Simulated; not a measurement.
# K2GaIrBr6: the cost of one run

Computed with an electronic-structure code (DFT PBE, scalar-relativistic, plane waves, PAW, unless a step's input says otherwise).

1 further run of the same task is left out (it didn't finish).

## (1) The structure to begin with

It takes space group Fm-3m (No. 225, cubic). Conventional cell: a = 10.806 Å, b = 10.806 Å, c = 10.806 Å, α = 90.00°, β = 90.00°, γ = 90.00°. K (site symmetry -43m) is surrounded by 12 Br at 3.82 Å. Ga (site symmetry m-3m) is surrounded by 6 Br at 2.62 Å. Around Au (site symmetry m-3m) lie 6 Br at 2.78 Å. Br (site symmetry 4mm) is surrounded by 1 Ga at 2.62 Å and 1 Au at 2.78 Å.

As a file:

```xyz
10
Lattice="0.0000 5.4031 5.4031 5.4031 0.0000 5.4031 5.4031 5.4031 0.0000" Properties=species:S:1:pos:R:3 pbc="T T T"
K     8.1047    8.1047    8.1047
K     2.7016    2.7016    2.7016
Ga    0.0000    0.0000    0.0000
Au    5.4031    5.4031    5.4031
Br    2.6219    5.4031    5.4031
Br    5.4031    5.4031    2.6219
Br    8.1843    5.4031    5.4031
Br    5.4031    2.6219    5.4031
Br    5.4031    8.1843    5.4031
Br    5.4031    5.4031    8.1843
```

The structure comes from the Materials Project (structure only).

## (2) One element swapped, cell strained: Au → Ir, first probe

What differs from the listed cell: Ir takes all sites of Au, and lengths are scaled by 1.002 as a first guess of the size; strain xx, yy, zz, yz, xz, xy = +4.8, +4.8, +4.8, +0.0, +0.0, +0.0 %.

Input file input.yaml:

```yaml
crystal:
  lattice:
    - [0.0, 5.6726205665, 5.6726205665]
    - [5.6726205665, 0.0, 5.6726205665]
    - [5.6726205665, 5.6726205665, 0.0]
  atoms:
    - { symbol: K, position: [0.75, 0.75, 0.75] }
    - { symbol: K, position: [0.25, 0.25, 0.25] }
    - { symbol: Ga, position: [0.0, 0.0, 0.0] }
    - { symbol: Ir, position: [0.5, 0.5, 0.5], spin: 1.0 }
    - { symbol: Br, position: [0.757374, 0.242626, 0.242626] }
    - { symbol: Br, position: [0.242626, 0.242626, 0.757374] }
    - { symbol: Br, position: [0.242626, 0.757374, 0.757374] }
    - { symbol: Br, position: [0.242626, 0.757374, 0.242626] }
    - { symbol: Br, position: [0.757374, 0.242626, 0.757374] }
    - { symbol: Br, position: [0.757374, 0.757374, 0.242626] }
basis:
  ecutwfc: 420
kpoints:
  mp_grid: { grid: [4, 4, 4] }
hamiltonian:
  xc: pbe
scf:
  occupations: { method: gaussian, width: 0.1 }
  lower_state_search: "off"
output:
  forces: true
  stress: true
  eigenvalues: true
  populations: true
magnetization:
  spin_polarized: true
```

The run is started by

```console
> dft run input.yaml --threads 2 --pin off --max-ram 2662MiB --backend cpu --events-out ev --progress --plain --runs-dir out
```

**Question.** How long does this run take on 2 threads of an x86-64 CPU, shared host, and how much memory does it need?

About 49 s, with a peak of 0.86 GiB.
